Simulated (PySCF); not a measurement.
**CH₁₀OSi₃: runs on many settings**

Which settings matter for CH₁₀OSi₃ (`C[Si@@H](O)[SiH2][SiH3]`)?

Computed with PySCF 2.14.0, with density-fitted response routines of our own, on a single molecule, in the gas phase or a continuum. Atoms count from 0, in the outputs and in this text.

## 1. The molecule as given

15 atoms, charge 0, multiplicity 1; geometry from: GFN2-xTB.

Bonds of the start (Å): C0–Si1 1.91, Si1–O2 1.64, Si1–Si3 2.31, Si3–Si4 2.32, C0–H5 1.09, C0–H6 1.09, C0–H7 1.09, Si1–H8 1.48, O2–H9 0.95, Si3–H10 1.48, Si3–H11 1.48, Si4–H12 1.47, Si4–H13 1.47, Si4–H14 1.47.

## 2. Shielding tensors: WP04/pcSseg-1

The job: settings as JSON, then the geometry in Å.

```
{"job": {"kind": "nmr", "xc": "WP04", "basis": "pcSseg-1", "pop": true}, "charge": 0, "multiplicity": 1}
C     -2.247398    -0.623283     0.773652
Si    -1.166390     0.191165    -0.568107
O     -0.756094     1.709110    -0.107382
Si     0.927715    -0.746422    -0.809285
Si     2.675793     0.361993     0.231452
H     -3.206692    -0.123027     0.887668
H     -2.452141    -1.661642     0.533976
H     -1.752878    -0.604071     1.741948
H     -2.032497     0.295083    -1.758883
H     -1.407282     2.347712     0.171788
H      1.229021    -0.898438    -2.245522
H      0.883944    -2.148656    -0.347902
H      2.503537     0.421745     1.687882
H      3.988423    -0.259880     0.016152
H      2.808526     1.746601    -0.229350
```

Level: GIAO WP04/pcSseg-1 NMR shielding, non-relativistic, gas phase.

Started as:

```console
> OMP_NUM_THREADS=1 python probes_run.py task.json out
```

The driver reads the jobs from task.json and runs them one after another.

Standard output:

```text
coarse grid: 13248 points
cycle   1  E = -1000.0822870914  dE =  9.283e-02  |g| = 1.124e+00  |ddm| = 3.439e+00
cycle   2  E = -999.6076274718  dE =  4.747e-01  |g| = 1.868e+00  |ddm| = 3.171e+00
cycle   3  E = -1000.2979516651  dE = -6.903e-01  |g| = 2.255e-01  |ddm| = 2.665e+00
cycle   4  E = -1000.3065752941  dE = -8.624e-03  |g| = 1.068e-01  |ddm| = 2.731e-01
cycle   5  E = -1000.3093788872  dE = -2.804e-03  |g| = 1.586e-02  |ddm| = 9.334e-02
cycle   6  E = -1000.3094383168  dE = -5.943e-05  |g| = 2.669e-03  |ddm| = 2.228e-02
cycle   7  E = -1000.3094402774  dE = -1.961e-06  |g| = 7.215e-04  |ddm| = 5.050e-03
final grid: 111920 points
cycle   8  E = -1000.3557628886  dE = -2.629e-05  |g| = 6.115e-03  |ddm| = 1.967e-02
cycle   9  E = -1000.3557564669  dE =  6.422e-06  |g| = 7.916e-03  |ddm| = 1.183e-02
cycle  10  E = -1000.3557715888  dE = -1.512e-05  |g| = 1.017e-03  |ddm| = 6.884e-03
cycle  11  E = -1000.3557717798  dE = -1.910e-07  |g| = 2.516e-04  |ddm| = 1.149e-03
cycle  12  E = -1000.3557717913  dE = -1.149e-08  |g| = 7.427e-05  |ddm| = 2.780e-04
cycle  13  E = -1000.3557717925  dE = -1.173e-09  |g| = 1.423e-05  |ddm| = 8.570e-05
cycle  14  E = -1000.3557717925  dE = -6.435e-11  |g| = 2.782e-06  |ddm| = 2.234e-05
converged SCF energy = -1000.3557717925

GIAO shielding tensors (ppm)
atom      isotropic    diamagn.    paramagn.     s11        s22        s33       span
  0 C      170.840     255.449     -84.609    159.180    173.992    179.350     20.169
  1 Si     339.224     882.245    -543.021    287.298    339.960    390.414    103.116
  2 O      305.862     394.248     -88.385    270.418    305.984    341.185     70.767
  3 Si     441.102     884.694    -443.592    419.153    444.244    459.908     40.754
  4 Si     432.818     881.914    -449.096    417.468    429.682    451.305     33.837
  5 H       31.486      29.532       1.954     27.853     28.813     37.792      9.939
  6 H       32.018      31.244       0.774     28.109     29.789     38.155     10.046
  7 H       31.586      33.833      -2.247     27.910     30.228     36.621      8.711
  8 H       27.044      29.898      -2.854     24.366     25.019     31.748      7.382
  9 H       31.088      32.201      -1.113     22.823     25.704     44.735     21.912
 10 H       29.146      30.568      -1.422     25.940     26.955     34.543      8.604
 11 H       29.381      31.823      -2.442     26.045     27.729     34.370      8.325
 12 H       28.971      30.876      -1.906     25.713     27.429     33.770      8.056
 13 H       28.926      28.937      -0.011     25.765     26.486     34.528      8.764
 14 H       28.894      30.113      -1.219     25.502     27.423     33.758      8.256
```

Wall time 54 s (1 thread of Intel Xeon Platinum 8488C, shared host).

The references, computed at this level on geometries of the same kind, shield at (ppm): ¹H TMS 32.00, ¹³C TMS 175.1, ²⁹Si TMS 334.3, ¹⁷O H2O 319.3. Their shielding less the atom's gives the shift. The references are single molecules in the gas phase, so shifts against H2O, NH3, PH3, H3PO4 or CFCl3 are not on the usual liquid scales and can be off by tens of ppm. Atoms listed in one row are averaged.

| atoms | environment | σ (ppm) | δ (ppm) |
| --- | --- | --- | --- |
| C0 | methyl carbon bonded to Si | 170.8 | 4.3 |
| H8 | hydrogen on a silicon bonded to C, O, Si | 27.04 | 4.95 |
| H12, H13, H14 | hydrogen on a silicon bonded to Si | 28.93 | 3.07 |
| H10 | hydrogen on a silicon bonded to 2 Si | 29.15 | 2.85 |
| H11 | hydrogen on a silicon bonded to 2 Si | 29.38 | 2.62 |
| H9 | hydrogen on an oxygen bonded to Si | 31.09 | 0.91 |
| H5, H6, H7 | hydrogen on a methyl carbon bonded to Si | 31.70 | 0.30 |
| Si1 | silicon bonded to C, O, Si, H | 339.2 | -4.9 |
| Si4 | silicon bonded to Si, 3 H | 432.8 | -98.5 |
| Si3 | silicon bonded to 2 Si, 2 H | 441.1 | -106.8 |
| O2 | oxygen bonded to Si, H | 305.9 | 13.4 |

The run also stored atomic charges by several schemes (e):

| atoms | Mulliken | IAO | Hirshfeld | ESP fit |
| --- | --- | --- | --- | --- |
| C0 | -0.51 | -0.75 | -0.20 | -0.62 |
| Si1 | 0.84 | 0.97 | 0.38 | 0.78 |
| O2 | -0.59 | -0.84 | -0.33 | -0.79 |
| Si3 | 0.08 | 0.19 | 0.18 | 0.11 |
| Si4 | 0.41 | 0.43 | 0.27 | 0.40 |

Mayer bond orders: C0–Si1 0.93, Si1–O2 0.96, Si1–Si3 0.89, Si3–Si4 0.93.

Orbitals, density, ELF and potential are computed afterwards from the orbital file.

Frontier orbitals at WP04/pcSseg-1, with the share of their density that lies nearest to each atom:

| orbital | energy (eV) | lies on |
| --- | --- | --- |
| HOMO | -9.16 | Si3 28 %; Si1 22 %; Si4 10 % |
| LUMO | -2.12 | Si1, Si3 about 20 % each; Si4 12 %; H8, H13 about 11 % each |

ELF in a plane through or near 6 of the atoms.

Values, 10 rows by 14 columns:
```
0.00 0.00 0.00 0.00 0.00 0.00 0.00 0.00 0.00 0.00 0.00 0.00 0.00 0.00
0.00 0.00 0.00 0.00 0.00 0.00 0.00 0.00 0.00 0.00 0.00 0.00 0.00 0.00
0.00 0.00 0.00 0.04 0.10 0.00 0.00 0.05 0.31 0.02 0.00 0.00 0.00 0.00
0.00 0.00 0.01 0.79 0.88 0.12 0.09 0.74 0.41 0.01 0.01 0.00 0.00 0.00
0.00 0.01 0.20 0.32 0.32 0.26 0.03 0.16 0.22 0.38 0.99 0.96 0.00 0.00
0.00 0.22 1.00 1.00 0.14 0.94 0.48 0.51 0.69 0.32 0.88 0.78 0.00 0.00
0.00 0.02 0.97 0.94 0.22 0.46 0.75 0.18 0.06 0.95 0.93 0.04 0.00 0.00
0.00 0.00 0.00 0.01 0.01 0.80 1.00 0.77 0.00 0.80 0.75 0.00 0.00 0.00
0.00 0.00 0.00 0.00 0.00 0.27 0.94 0.23 0.00 0.00 0.00 0.00 0.00 0.00
0.00 0.00 0.00 0.00 0.00 0.00 0.00 0.00 0.00 0.00 0.00 0.00 0.00 0.00
```
The map spans 13.1 Å across and 10.0 Å up, centred on the molecule. Atoms in the plane (x, y in Å): C0 (2.3, -0.3), Si4 (-2.7, 0.3), H5 (3.3, 0.2), H6 (2.6, -1.4), H11 (-0.8, -2.2), H13 (-3.9, -0.5).

On the surface of density 0.002 e/bohr³ the electrostatic potential runs from -1.21 V near O2 to 1.99 V near H9.

## 3. TDDFT and polarisability: wB97X-D/def2-SVPD

Settings changed since step 2:

```diff
@@ -1,4 +1,4 @@
-{"job": {"kind": "nmr", "xc": "WP04", "basis": "pcSseg-1", "pop": true}, "charge": 0, "multiplicity": 1}
+{"job": {"kind": "uv", "xc": "wB97X-D", "basis": "def2-SVPD", "nstates": 12, "ntriplets": 2, "tda": false, "scf": {"max_cycle": 50}}, "charge": 0, "multiplicity": 1}
 C     -2.247398    -0.623283     0.773652
-Si    -1.166390     0.191165    -0.568107
+Si    -0.842088     0.435499    -0.970635
 O     -0.756094     1.709110    -0.107382
```

Level: TDDFT wB97X-D/def2-SVPD, vertical, gas phase, core orbitals frozen in the response.

Standard output:

```text
final grid: 111920 points
cycle   1  E = -987.2346884465  dE =  1.704e-01  |g| = 7.140e-01  |ddm| = 4.365e+00
cycle   2  E = -987.2245625563  dE =  1.013e-02  |g| = 7.988e-01  |ddm| = 1.558e+00
cycle   3  E = -987.3530744079  dE = -1.285e-01  |g| = 4.670e-02  |ddm| = 7.109e-01
cycle   4  E = -987.3536084593  dE = -5.341e-04  |g| = 2.865e-02  |ddm| = 1.326e-01
cycle   5  E = -987.3538396000  dE = -2.311e-04  |g| = 7.665e-03  |ddm| = 4.709e-02
cycle   6  E = -987.3538608140  dE = -2.121e-05  |g| = 1.322e-03  |ddm| = 1.657e-02
cycle   7  E = -987.3538622274  dE = -1.413e-06  |g| = 4.663e-04  |ddm| = 5.270e-03
cycle   8  E = -987.3538623822  dE = -1.548e-07  |g| = 1.185e-04  |ddm| = 1.743e-03
cycle   9  E = -987.3538623982  dE = -1.597e-08  |g| = 3.176e-05  |ddm| = 6.622e-04
cycle  10  E = -987.3538623995  dE = -1.320e-09  |g| = 1.346e-05  |ddm| = 1.646e-04
cycle  11  E = -987.3538623997  dE = -2.319e-10  |g| = 5.648e-06  |ddm| = 6.475e-05
converged SCF energy = -987.3538623997

Static polarisability (au): isotropic 112.448, principal 94.154 103.123 140.066

Singlet excitations
state   eV       nm        f      main configurations
  1   4.0752    304.2   0.12931   H->L 0.82, H->L+1 0.14
  2   4.4625    277.8   0.04541   H->L+1 0.81, H->L 0.14
  3   5.7575    215.3   0.00800   H->L+2 0.86
  4   5.9872    207.1   0.01148   H->L+3 0.40, H->L+4 0.21, H-1->L 0.20
  5   6.1552    201.4   0.01214   H-1->L 0.57, H->L+4 0.10, H->L+3 0.09
  6   6.3007    196.8   0.16457   H->L+5 0.41, H->L+3 0.28, H->L+4 0.18
  7   6.6052    187.7   0.03619   H-2->L 0.30, H->L+5 0.19, H->L+4 0.18
  8   6.6756    185.7   0.04767   H-2->L 0.42, H->L+5 0.21, H->L+4 0.10
  9   6.9760    177.7   0.03772   H->L+6 0.76, H->L+8 0.08
 10   7.0922    174.8   0.13279   H-1->L+1 0.58, H->L+8 0.11
 11   7.2480    171.1   0.19312   H->L+8 0.38, H->L+7 0.11, H-1->L+1 0.11
 12   7.3258    169.2   0.00657   H->L+9 0.54, H-3->L 0.09, H->L+13 0.08

Triplet excitations (Tamm-Dancoff, eV): 2.7259 4.2076
```

Wall time 76 s (1 thread of Intel Xeon Platinum 8488C, shared host); peak memory 0.91 GiB.

It converged, yet the result is unsound: one atom of the first bond was moved so that the bond is 1.3 times as long. Its HOMO lies at -7.75 eV, against -9.16 eV in step 2 (WP04/pcSseg-1), a different level, so the two don't compare directly.

## 4. TDDFT and polarisability: B97-D/def2-SVP in chloroform

Settings changed since step 3:

```diff
@@ -1,4 +1,4 @@
-{"job": {"kind": "uv", "xc": "wB97X-D", "basis": "def2-SVPD", "nstates": 12, "ntriplets": 2, "tda": false, "scf": {"max_cycle": 50}}, "charge": 0, "multiplicity": 1}
+{"job": {"kind": "uv", "xc": "B97-D", "basis": "def2-SVP", "solvent": "chloroform", "nstates": 1, "ntriplets": 0, "tda": false}, "charge": 0, "multiplicity": 1}
 C     -2.247398    -0.623283     0.773652
-Si    -0.842088     0.435499    -0.970635
+Si    -1.166390     0.191165    -0.568107
 O     -0.756094     1.709110    -0.107382
```

Level: TDDFT B97-D/def2-SVP, vertical, IEF-PCM chloroform (non-equilibrium linear response), core orbitals frozen in the response.

Standard output:

```text
coarse grid: 13248 points
cycle   1  E = -987.0846942149  dE =  9.832e-02  |g| = 8.791e-01  |ddm| = 3.608e+00
cycle   2  E = -986.5817608188  dE =  5.029e-01  |g| = 1.753e+00  |ddm| = 3.620e+00
cycle   3  E = -987.2361170321  dE = -6.544e-01  |g| = 1.950e-01  |ddm| = 3.028e+00
cycle   4  E = -987.2434532775  dE = -7.336e-03  |g| = 1.051e-01  |ddm| = 3.213e-01
cycle   5  E = -987.2463149538  dE = -2.862e-03  |g| = 1.389e-02  |ddm| = 1.106e-01
cycle   6  E = -987.2463804855  dE = -6.553e-05  |g| = 2.765e-03  |ddm| = 2.397e-02
cycle   7  E = -987.2463830685  dE = -2.583e-06  |g| = 7.616e-04  |ddm| = 5.571e-03
final grid: 111920 points
cycle   8  E = -987.3920516610  dE = -3.089e-05  |g| = 4.736e-03  |ddm| = 2.906e-02
cycle   9  E = -987.3920447232  dE =  6.938e-06  |g| = 7.071e-03  |ddm| = 1.327e-02
cycle  10  E = -987.3920578739  dE = -1.315e-05  |g| = 5.355e-04  |ddm| = 7.586e-03
cycle  11  E = -987.3920579485  dE = -7.459e-08  |g| = 2.077e-04  |ddm| = 9.378e-04
cycle  12  E = -987.3920579571  dE = -8.608e-09  |g| = 7.012e-05  |ddm| = 2.930e-04
cycle  13  E = -987.3920579582  dE = -1.148e-09  |g| = 1.269e-05  |ddm| = 9.119e-05
cycle  14  E = -987.3920579583  dE = -6.389e-11  |g| = 2.258e-06  |ddm| = 2.001e-05
converged SCF energy = -987.3920579583

Static polarisability (au): isotropic 115.926, principal 101.555 105.868 140.356

Singlet excitations
state   eV       nm        f      main configurations
  1   5.8175    213.1   0.00278   H->L 0.79, H-1->L 0.21
```

Wall time 17 s (1 thread of Intel Xeon Platinum 8488C, shared host).

Frontier orbitals and where they lie:

| orbital | eV | atoms |
| --- | --- | --- |
| HOMO−3 | -7.92 | Si3 24 %, H11 18 %, H10 16 % |
| HOMO−2 | -7.34 | Si3 38 %, Si4 32 %, H10 7 % |
| HOMO−1 | -6.68 | O2 28 %, Si1 21 %, Si3 21 % |
| HOMO | -6.61 | O2 30 %, C0 28 %, Si1 19 % |
| LUMO | -0.87 | Si1 34 %, Si3 27 %, Si4 21 % |
| LUMO+1 | -0.42 | Si3 38 %, Si4 14 %, Si1 14 % |
| LUMO+2 | 0.36 | Si4 38 %, Si3 28 %, Si1 12 % |

With each of the 1 states as a Gaussian band of 0.4 eV half-width at 1/e, the curve within the window shown has maxima at 213 nm (ε 110) L/(mol cm). Beyond the last state computed it falls off for lack of states. The curve at chosen wavelengths:

(nm, ε (L/mol/cm)): (203, 64), (204, 71), (206, 85), (207, 92), (208, 97), (210, 106), (211, 109), (213, 112), (214, 112), (215, 111), (217, 106), (218, 103), (219, 98), (221, 88), (222, 82), (223, 76), (225, 64), (226, 59), (227, 53), (229, 42), (230, 38), (232, 29), (233, 25), (234, 22), (236, 16), (237, 14)

Further results of this job:

| property | computed |
| --- | --- |
| dipole moment (D) | 2.30 |
| polarisability (Å³) | 17.18 |
| HOMO–LUMO gap (eV) | 5.74 |
| −ε(HOMO) (eV) | 6.61 |

(Part 1 of 2 ends here.)
